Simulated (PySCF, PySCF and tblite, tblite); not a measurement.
**C₃H₆BFO₂: telling isomers apart by computed NMR**

Aim: see whether computed shieldings tell isomers of C₃H₆BFO₂ apart.

Computed with tblite 0.8.0 (tight binding) and PySCF 2.14.0 (DFT, with response routines of our own); each step states its level. Atoms count from 0 throughout.

### 1 The starting structure

13 atoms, charge 0, multiplicity 1; geometry from: UFF geometry. This is the first candidate.

Bonds of the start (Å): B4–O5 1.46, B4–O6 1.47, C0–C1 1.51, C0–H7 1.10, C0–H8 1.11, C0–H9 1.11, C1–C3 1.34, C1–F2 1.35, C3–B4 1.57, C3–H10 1.09, O5–H11 0.99, O6–H12 1.01.

### 2 GFN2-xTB relaxation, isomer A, conformer 1

Job settings and geometry (Å):

```
{"job": {"xc": "GFN2-xTB", "basis": "xTB", "kind": "relax"}, "charge": 0, "multiplicity": 1}
C      2.258400     0.027200     0.331500
C      0.829600     0.455000     0.066600
F      0.531800     1.769700     0.156200
C     -0.100900    -0.458500    -0.230900
B     -1.608100    -0.108900    -0.496300
O     -2.553800    -1.174100    -0.837300
O     -2.074600     1.280000    -0.460700
H      2.669800    -0.470100    -0.561900
H      2.878600     0.916000     0.562700
H      2.283700    -0.666900     1.201500
H      0.173700    -1.516900    -0.279300
H     -2.921600    -1.465200     0.039800
H     -2.371000     1.413300     0.490400
```

Run with:

```bash
$ OMP_NUM_THREADS=1 python ens_run.py task.json out
```

This one command runs the whole study; its stages follow in the order run.

Output:

```text
step      E/eV     max force
  0    -641.79803    3.002
  1    -642.10372    1.695
  2    -642.23472    0.764
  3    -642.25483    0.533
  4    -642.27773    0.403
  5    -642.28901    0.421
  6    -642.33698    0.626
  7    -642.38466    0.858
  8    -642.43265    0.757
  9    -642.50537    0.725
 10    -642.57209    0.738
 11    -642.62112    1.443
 12    -642.31016    4.184
 13    -642.70140    0.628
 14    -642.73241    0.577
 15    -642.81029    1.214
 16    -642.85239    0.655
 17    -642.93803    0.704
 18    -642.99132    0.822
 19    -643.03960    0.616
 20    -643.06828    0.750
 21    -643.09564    0.496
 22    -643.11754    0.432
 23    -643.13643    0.389
 24    -643.14701    0.347
 25    -643.16151    0.350
 26    -643.17502    0.304
 27    -643.18518    0.258
 28    -643.19087    0.248
 29    -643.19585    0.288
 30    -643.20039    0.249
 31    -643.20497    0.156
 32    -643.20712    0.123
 33    -643.20905    0.128
 34    -643.21111    0.145
 35    -643.21317    0.103
 36    -643.21483    0.085
 37    -643.21634    0.128
 38    -643.21794    0.155
 39    -643.21988    0.147
 40    -643.22206    0.116
 41    -643.22414    0.126
 42    -643.22617    0.142
 43    -643.22869    0.142
 44    -643.23127    0.117
 45    -643.23324    0.088
 46    -643.23427    0.071
 47    -643.23512    0.079
 48    -643.23597    0.087
 49    -643.23710    0.075
 50    -643.23794    0.061
 51    -643.23834    0.058
 52    -643.23851    0.043
 53    -643.23863    0.035
 54    -643.23863    0.035
 55    -643.23867    0.020
 56    -643.23877    0.038
 57    -643.23884    0.034
 58    -643.23889    0.018
 59    -643.23891    0.014
 60    -643.23894    0.016
 61    -643.23898    0.023
 62    -643.23903    0.029
 63    -643.23910    0.026
 64    -643.23918    0.022
 65    -643.23924    0.022
 66    -643.23931    0.023
 67    -643.23937    0.024
 68    -643.23945    0.026
 69    -643.23954    0.033
 70    -643.23964    0.033
 71    -643.23977    0.033
 72    -643.23994    0.042
 73    -643.24016    0.050
 74    -643.24041    0.050
 75    -643.24069    0.053
 76    -643.24105    0.055
 77    -643.24150    0.070
 78    -643.24204    0.068
 79    -643.24262    0.065
 80    -643.24322    0.063
 81    -643.24388    0.083
 82    -643.24397    0.184
 83    -643.24406    0.220
 84    -643.24608    0.057
 85    -643.24689    0.060
 86    -643.24159    0.504
 87    -643.24873    0.079
 88    -643.24963    0.076
 89    -643.23436    0.686
 90    -643.25067    0.080
 91    -643.25144    0.077
 92    -643.23281    0.740
 93    -643.25276    0.077
 94    -643.25372    0.076
 95    -643.24370    0.593
 96    -643.25582    0.083
 97    -643.25702    0.095
 98    -643.25773    0.317
 99    -643.26010    0.129
100    -643.26113    0.120
101    -643.26471    0.091
102    -643.26544    0.061
103    -643.26645    0.067
104    -643.26758    0.057
105    -643.26841    0.058
106    -643.26881    0.045
107    -643.26907    0.044
108    -643.26920    0.025
109    -643.26933    0.029
110    -643.26946    0.031
111    -643.26957    0.023
112    -643.26962    0.018
113    -643.26969    0.014
114    -643.26975    0.015
115    -643.26979    0.017
116    -643.26982    0.016
117    -643.26985    0.012
118    -643.26987    0.012
119    -643.26988    0.009
120    -643.26990    0.009
121    -643.26992    0.009
122    -643.26993    0.009
123    -643.26995    0.011
124    -643.26997    0.014
125    -643.27000    0.013
126    -643.27002    0.013
127    -643.27005    0.012
128    -643.27008    0.012
129    -643.27010    0.013
130    -643.27013    0.014
131    -643.27016    0.014
132    -643.27021    0.016
133    -643.27026    0.019
134    -643.27029    0.015
135    -643.27032    0.014
136    -643.27035    0.014
137    -643.27038    0.016
138    -643.27040    0.017
139    -643.27043    0.016
140    -643.27046    0.016
141    -643.27049    0.017
142    -643.27052    0.014
143    -643.27056    0.015
144    -643.27060    0.017
145    -643.27066    0.020
146    -643.27071    0.021
147    -643.27076    0.020
148    -643.27081    0.025
149    -643.27088    0.026
150    -643.27097    0.024
151    -643.27105    0.023
152    -643.27111    0.029
153    -643.27116    0.032
154    -643.27123    0.030
155    -643.27129    0.022
156    -643.27133    0.017
157    -643.27137    0.015
158    -643.27139    0.016
159    -643.27141    0.014
160    -643.27143    0.011
161    -643.27145    0.012
162    -643.27148    0.017
163    -643.27153    0.020
164    -643.27161    0.023
165    -643.27170    0.027
166    -643.27177    0.022
167    -643.27182    0.017
168    -643.27186    0.013
169    -643.27189    0.014
170    -643.27191    0.014
171    -643.27194    0.010
172    -643.27195    0.008
173    -643.27196    0.005
174    -643.27196    0.005
175    -643.27196    0.004
176    -643.27197    0.003
```

Gain 1.474 eV; displacement 0.61 Å root mean square.

GFN2-xTB relaxation, isomer A, conformer 2:

Job settings and geometry (Å):

```
{"job": {"xc": "GFN2-xTB", "basis": "xTB", "kind": "relax"}, "charge": 0, "multiplicity": 1}
C     -2.260000     0.071600    -0.014200
C     -0.828900     0.433400     0.158300
F     -0.501400     1.653600     0.667200
C      0.134100    -0.446700    -0.162500
B      1.672000    -0.161500     0.013800
O      2.142100     1.124200     0.515600
O      2.643400    -1.184500    -0.367300
H     -2.514800    -0.809700     0.607100
H     -2.904700     0.919900     0.305800
H     -2.477400    -0.148300    -1.077700
H     -0.146600    -1.430100    -0.547800
H      2.257800     1.686300    -0.285900
H      2.779900    -1.707600     0.476600
```

Output:

```text
step      E/eV     max force
  0    -641.92701    2.834
  1    -642.21310    1.638
  2    -642.34342    0.804
  3    -642.36714    0.512
  4    -642.38978    0.364
  5    -642.40182    0.377
  6    -642.43752    0.633
  7    -642.46878    0.597
  8    -642.50040    0.714
  9    -642.53215    0.681
 10    -642.57417    0.848
 11    -642.63341    0.771
 12    -642.62059    1.824
 13    -642.73014    0.916
 14    -642.76053    0.550
 15    -642.78721    0.467
 16    -642.81519    0.613
 17    -642.85086    0.625
 18    -642.87778    0.571
 19    -642.90320    0.486
 20    -642.92482    0.448
 21    -642.95198    0.587
 22    -642.98698    0.629
 23    -642.96647    1.570
 24    -643.04136    0.482
 25    -643.06351    0.655
 26    -643.09454    0.668
 27    -643.11620    0.490
 28    -643.16533    0.754
 29    -643.17124    1.139
 30    -643.18991    0.268
 31    -643.19537    0.220
 32    -643.20965    0.202
 33    -643.21620    0.236
 34    -643.22118    0.173
 35    -643.22358    0.148
 36    -643.22503    0.130
 37    -643.22665    0.100
 38    -643.22772    0.113
 39    -643.22828    0.078
 40    -643.22877    0.056
 41    -643.22928    0.045
 42    -643.22966    0.051
 43    -643.22989    0.043
 44    -643.23008    0.043
 45    -643.23039    0.043
 46    -643.23091    0.059
 47    -643.23167    0.084
 48    -643.23266    0.102
 49    -643.23387    0.119
 50    -643.23540    0.109
 51    -643.23736    0.087
 52    -643.23955    0.127
 53    -643.24178    0.162
 54    -643.24407    0.134
 55    -643.24583    0.117
 56    -643.24685    0.070
 57    -643.24755    0.053
 58    -643.24784    0.070
 59    -643.24819    0.064
 60    -643.24851    0.072
 61    -643.24926    0.066
 62    -643.24970    0.066
 63    -643.25033    0.060
 64    -643.25090    0.073
 65    -643.25159    0.089
 66    -643.25243    0.129
 67    -643.25350    0.129
 68    -643.25449    0.092
 69    -643.25530    0.084
 70    -643.25598    0.070
 71    -643.25671    0.101
 72    -643.25743    0.078
 73    -643.25794    0.051
 74    -643.25817    0.052
 75    -643.25847    0.051
 76    -643.25893    0.048
 77    -643.25937    0.053
 78    -643.25977    0.052
 79    -643.26008    0.052
 80    -643.26038    0.050
 81    -643.26071    0.045
 82    -643.26099    0.041
 83    -643.26117    0.038
 84    -643.26117    0.038
 85    -643.26125    0.034
 86    -643.26141    0.044
 87    -643.26152    0.033
 88    -643.26159    0.031
 89    -643.26170    0.037
 90    -643.26191    0.064
 91    -643.26226    0.096
 92    -643.26266    0.086
 93    -643.26302    0.057
 94    -643.26344    0.081
 95    -643.26402    0.121
 96    -643.26471    0.123
 97    -643.26536    0.090
 98    -643.26587    0.063
 99    -643.26636    0.074
100    -643.26704    0.119
101    -643.26798    0.123
102    -643.26895    0.084
103    -643.26964    0.082
104    -643.26981    0.115
105    -643.27078    0.135
106    -643.27155    0.093
107    -643.27290    0.064
108    -643.27341    0.051
109    -643.27382    0.053
110    -643.27416    0.050
111    -643.27456    0.046
112    -643.27513    0.065
113    -643.27581    0.088
114    -643.27654    0.086
115    -643.27713    0.084
116    -643.27755    0.059
117    -643.27791    0.050
118    -643.27823    0.042
119    -643.27856    0.043
120    -643.27896    0.053
121    -643.27947    0.058
122    -643.27993    0.048
123    -643.28031    0.055
124    -643.28050    0.056
125    -643.28073    0.043
126    -643.28085    0.027
127    -643.28096    0.013
128    -643.28099    0.013
129    -643.28102    0.013
130    -643.28104    0.009
131    -643.28105    0.009
132    -643.28107    0.007
133    -643.28107    0.007
134    -643.28108    0.007
135    -643.28109    0.007
136    -643.28109    0.005
137    -643.28110    0.004
```

Gain 1.354 eV; displacement 0.54 Å root mean square.

### 3 Shieldings, isomer A, conformer 1: B3LYP/pcSseg-1 in methanol

Job settings and geometry (Å):

```
{"job": {"xc": "B3LYP", "basis": "pcSseg-1", "solvent": "methanol", "kind": "nmr", "pop": true}, "charge": 0, "multiplicity": 1}
C      2.380112     0.039005     0.262069
C      0.917844     0.328084     0.225330
F      0.647686     1.566855     0.692795
C     -0.059882    -0.466995    -0.194586
B     -1.591909    -0.146195    -0.225866
O     -2.400948    -1.130349    -0.704977
O     -2.047389     1.050699     0.207096
H      2.582577    -0.957513    -0.114502
H      2.914525     0.772564    -0.340955
H      2.744746     0.123405     1.285445
H      0.239797    -1.440294    -0.552718
H     -3.340076    -0.944043    -0.729023
H     -2.991471     1.205262     0.172164
```

Output:

```text
coarse grid: 11328 points
cycle   1  E = -392.8856731815  dE =  9.584e-01  |g| = 1.071e+00  |ddm| = 3.134e+00
cycle   2  E = -392.6501682461  dE =  2.355e-01  |g| = 1.564e+00  |ddm| = 1.589e+00
cycle   3  E = -393.0858506935  dE = -4.357e-01  |g| = 1.217e-01  |ddm| = 9.979e-01
cycle   4  E = -393.0891124432  dE = -3.262e-03  |g| = 4.574e-02  |ddm| = 1.270e-01
cycle   5  E = -393.0895567166  dE = -4.443e-04  |g| = 1.766e-02  |ddm| = 4.058e-02
cycle   6  E = -393.0896228063  dE = -6.609e-05  |g| = 3.909e-03  |ddm| = 1.358e-02
cycle   7  E = -393.0896261446  dE = -3.338e-06  |g| = 8.342e-04  |ddm| = 2.845e-03
final grid: 111088 points
cycle   8  E = -393.1637625813  dE = -4.206e-05  |g| = 6.935e-03  |ddm| = 1.878e-02
cycle   9  E = -393.1637540736  dE =  8.508e-06  |g| = 1.004e-02  |ddm| = 1.097e-02
cycle  10  E = -393.1637722799  dE = -1.821e-05  |g| = 1.024e-03  |ddm| = 6.756e-03
cycle  11  E = -393.1637724591  dE = -1.792e-07  |g| = 1.339e-04  |ddm| = 8.011e-04
cycle  12  E = -393.1637724621  dE = -3.015e-09  |g| = 6.164e-05  |ddm| = 1.188e-04
cycle  13  E = -393.1637724628  dE = -7.213e-10  |g| = 2.033e-05  |ddm| = 4.891e-05
converged SCF energy = -393.1637724628

GIAO shielding tensors (ppm)
atom      isotropic    diamagn.    paramagn.     s11        s22        s33       span
  0 C      158.199     248.665     -90.466    138.752    150.199    185.647     46.895
  1 C       -5.777     250.437    -256.214   -123.571     48.666     57.575    181.146
  2 F      245.822     478.716    -232.894    104.910    251.145    381.410    276.499
  3 C       79.425     260.457    -181.032    -21.657    110.779    149.153    170.811
  4 B       73.499     194.299    -120.800     61.948     69.085     89.465     27.516
  5 O      216.493     387.189    -170.696    130.206    259.025    260.246    130.039
  6 O      220.682     389.719    -169.037    129.304    259.271    273.472    144.168
  7 H       29.817      29.503       0.314     25.874     29.267     34.309      8.436
  8 H       29.531      27.863       1.668     26.155     27.550     34.887      8.732
  9 H       29.531      27.868       1.663     26.154     27.554     34.886      8.732
 10 H       27.156      33.913      -6.757     25.065     25.176     31.228      6.163
 11 H       27.445      29.546      -2.101     21.507     23.150     37.677     16.170
 12 H       27.221      30.130      -2.909     21.176     22.825     37.660     16.484
```

Wall time 12 s (1 thread of Intel Xeon 6975P-C, shared host); peak memory 0.83 GiB.

In short: HOMO -7.09 eV, LUMO -0.45 eV; dipole 1.85 D.

### 4 Shieldings, isomer A, conformer 2: B3LYP/pcSseg-1 in methanol

Job settings and geometry (Å):

```
{"job": {"xc": "B3LYP", "basis": "pcSseg-1", "solvent": "methanol", "kind": "nmr", "pop": false}, "charge": 0, "multiplicity": 1}
C     -2.206915     0.091228    -0.024230
C     -0.743846     0.366849    -0.006468
F     -0.490387     1.707120    -0.065485
C      0.270595    -0.486507     0.055136
B      1.817568    -0.122399     0.062254
O      2.287013     1.138627     0.029031
O      2.751898    -1.103433     0.102652
H     -2.396060    -0.976218     0.014857
H     -2.682560     0.576923     0.827676
H     -2.647950     0.505778    -0.930586
H     -0.010020    -1.530572     0.100664
H      1.627849     1.831110    -0.001491
H      2.418428    -1.998020     0.125023
```

Output:

```text
coarse grid: 11328 points
cycle   1  E = -392.8888872747  dE =  9.481e-01  |g| = 1.069e+00  |ddm| = 3.121e+00
cycle   2  E = -392.6402677765  dE =  2.486e-01  |g| = 1.588e+00  |ddm| = 1.821e+00
cycle   3  E = -393.0873007448  dE = -4.470e-01  |g| = 1.221e-01  |ddm| = 1.218e+00
cycle   4  E = -393.0906360355  dE = -3.335e-03  |g| = 4.044e-02  |ddm| = 1.250e-01
cycle   5  E = -393.0909958419  dE = -3.598e-04  |g| = 1.433e-02  |ddm| = 3.578e-02
cycle   6  E = -393.0910371411  dE = -4.130e-05  |g| = 4.320e-03  |ddm| = 1.172e-02
cycle   7  E = -393.0910412490  dE = -4.108e-06  |g| = 7.383e-04  |ddm| = 3.118e-03
final grid: 111088 points
cycle   8  E = -393.1666623603  dE = -4.673e-05  |g| = 5.930e-03  |ddm| = 2.060e-02
cycle   9  E = -393.1666568861  dE =  5.474e-06  |g| = 8.232e-03  |ddm| = 9.333e-03
cycle  10  E = -393.1666699348  dE = -1.305e-05  |g| = 1.013e-03  |ddm| = 5.462e-03
cycle  11  E = -393.1666700969  dE = -1.620e-07  |g| = 1.420e-04  |ddm| = 7.354e-04
cycle  12  E = -393.1666701006  dE = -3.704e-09  |g| = 3.638e-05  |ddm| = 1.094e-04
cycle  13  E = -393.1666701008  dE = -2.349e-10  |g| = 1.945e-05  |ddm| = 3.799e-05
converged SCF energy = -393.1666701008

GIAO shielding tensors (ppm)
atom      isotropic    diamagn.    paramagn.     s11        s22        s33       span
  0 C      158.778     249.094     -90.316    139.972    150.681    185.681     45.709
  1 C       -6.159     253.020    -259.179   -121.122     50.827     51.819    172.941
  2 F      257.107     480.030    -222.923    124.329    274.367    372.626    248.297
  3 C       78.346     264.508    -186.162    -20.904    110.451    145.490    166.395
  4 B       72.950     193.794    -120.844     60.354     67.320     91.175     30.821
  5 O      215.699     389.970    -174.271    105.389    262.667    279.042    173.653
  6 O      213.250     387.030    -173.781    102.597    268.030    269.122    166.524
  7 H       29.798      30.186      -0.389     25.859     29.074     34.460      8.601
  8 H       29.480      28.423       1.056     26.043     27.534     34.861      8.818
  9 H       29.491      28.506       0.985     26.052     27.556     34.865      8.813
 10 H       27.127      35.772      -8.645     24.964     25.367     31.048      6.084
 11 H       26.040      33.717      -7.677     18.119     24.919     35.083     16.964
 12 H       27.129      32.101      -4.972     20.972     24.554     35.861     14.889
```

Wall time 10 s (1 thread of Intel Xeon 6975P-C, shared host); peak memory 0.85 GiB.

This run: HOMO -7.27 eV, LUMO -0.59 eV; dipole 5.14 D.

### 5 Couplings, isomer A, conformer 1: B3LYP/pcJ-1+6-31G*

Job settings and geometry (Å):

```
{"job": {"xc": "B3LYP", "basis": {"default": "6-31G*", "H": "pcJ-1", "F": "pcJ-1", "B": "pcJ-1"}, "nuclei": ["H", "F", "P", "Si", "B"], "kind": "j"}, "charge": 0, "multiplicity": 1}
C      2.380112     0.039005     0.262069
C      0.917844     0.328084     0.225330
F      0.647686     1.566855     0.692795
C     -0.059882    -0.466995    -0.194586
B     -1.591909    -0.146195    -0.225866
O     -2.400948    -1.130349    -0.704977
O     -2.047389     1.050699     0.207096
H      2.582577    -0.957513    -0.114502
H      2.914525     0.772564    -0.340955
H      2.744746     0.123405     1.285445
H      0.239797    -1.440294    -0.552718
H     -3.340076    -0.944043    -0.729023
H     -2.991471     1.205262     0.172164
```

Output:

```text
coarse grid: 11328 points
cycle   1  E = -392.9918840982  dE =  9.901e-01  |g| = 1.069e+00  |ddm| = 3.081e+00
cycle   2  E = -392.7371990804  dE =  2.547e-01  |g| = 1.572e+00  |ddm| = 1.831e+00
cycle   3  E = -393.2055481239  dE = -4.683e-01  |g| = 1.426e-01  |ddm| = 1.166e+00
cycle   4  E = -393.2101118029  dE = -4.564e-03  |g| = 6.557e-02  |ddm| = 1.807e-01
cycle   5  E = -393.2110595815  dE = -9.478e-04  |g| = 2.353e-02  |ddm| = 6.438e-02
cycle   6  E = -393.2111878370  dE = -1.283e-04  |g| = 4.317e-03  |ddm| = 2.126e-02
cycle   7  E = -393.2111917561  dE = -3.919e-06  |g| = 1.605e-03  |ddm| = 3.956e-03
final grid: 111088 points
cycle   8  E = -393.1822141708  dE = -7.560e-05  |g| = 8.878e-03  |ddm| = 2.043e-02
cycle   9  E = -393.1821984715  dE =  1.570e-05  |g| = 1.324e-02  |ddm| = 1.380e-02
cycle  10  E = -393.1822290519  dE = -3.058e-05  |g| = 1.200e-03  |ddm| = 8.209e-03
cycle  11  E = -393.1822292991  dE = -2.471e-07  |g| = 2.680e-04  |ddm| = 9.980e-04
cycle  12  E = -393.1822293104  dE = -1.131e-08  |g| = 1.155e-04  |ddm| = 2.201e-04
cycle  13  E = -393.1822293130  dE = -2.593e-09  |g| = 2.115e-05  |ddm| = 8.768e-05
cycle  14  E = -393.1822293131  dE = -8.095e-11  |g| = 9.682e-06  |ddm| = 2.362e-05
converged SCF energy = -393.1822293131

Indirect spin-spin couplings (Hz)
  i      j    bonds     total        FC       PSO       DSO        SD
  2 F    4 B    3      5.030     5.112    -0.634     0.132     0.421
  2 F    7 H    3     40.457    42.829    -0.403    -2.118     0.150
  2 F    8 H    3     -0.470    -0.708     0.700    -0.244    -0.218
  2 F    9 H    3     -0.434    -0.673     0.699    -0.241    -0.220
  2 F   10 H    3     45.479    51.726    -4.585    -2.223     0.560
  2 F   11 H    5     -0.742    -0.015     0.623    -1.176    -0.175
  2 F   12 H    5      0.164     0.493     1.265    -1.604     0.010
  4 B    7 H    4      0.744     0.727     0.146    -0.158     0.029
  4 B    8 H    4     -0.746    -0.671     0.170    -0.246     0.001
  4 B    9 H    4     -0.743    -0.669     0.170    -0.246     0.001
  4 B   10 H    2     -2.290    -2.053    -0.214    -0.005    -0.018
  4 B   11 H    2     -3.267    -1.850    -0.354    -0.980    -0.084
  4 B   12 H    2     -3.015    -1.579    -0.337    -1.008    -0.090
  7 H    8 H    2    -14.059   -13.492     2.147    -2.713         -
  7 H    9 H    2    -14.057   -13.491     2.146    -2.713         -
  7 H   10 H    4      1.191     0.751    -1.263     1.703         -
  7 H   11 H    6     -0.283     0.025     0.744    -1.053         -
  7 H   12 H    6     -0.383     0.008     0.931    -1.321         -
  8 H    9 H    2    -19.810   -19.390     2.074    -2.494         -
  8 H   10 H    4     -1.979    -1.573     0.692    -1.098         -
  8 H   11 H    6     -0.472    -0.148     0.776    -1.100         -
  8 H   12 H    6     -0.546    -0.178     0.902    -1.270         -
  9 H   10 H    4     -1.971    -1.564     0.693    -1.100         -
  9 H   11 H    6     -0.471    -0.147     0.777    -1.101         -
  9 H   12 H    6     -0.546    -0.178     0.901    -1.269         -
 10 H   11 H    4     -0.574     0.151     1.695    -2.420         -
 10 H   12 H    4      2.024     2.673     1.609    -2.258         -
 11 H   12 H    4      0.491     0.067    -1.599     2.022         -
```

It took 19 s on 1 thread of Intel Xeon 6975P-C, shared host; peak memory 0.86 GiB.

In short: HOMO -6.72 eV, LUMO -0.12 eV; dipole 1.61 D.

(Part 1 of 4 ends here.)
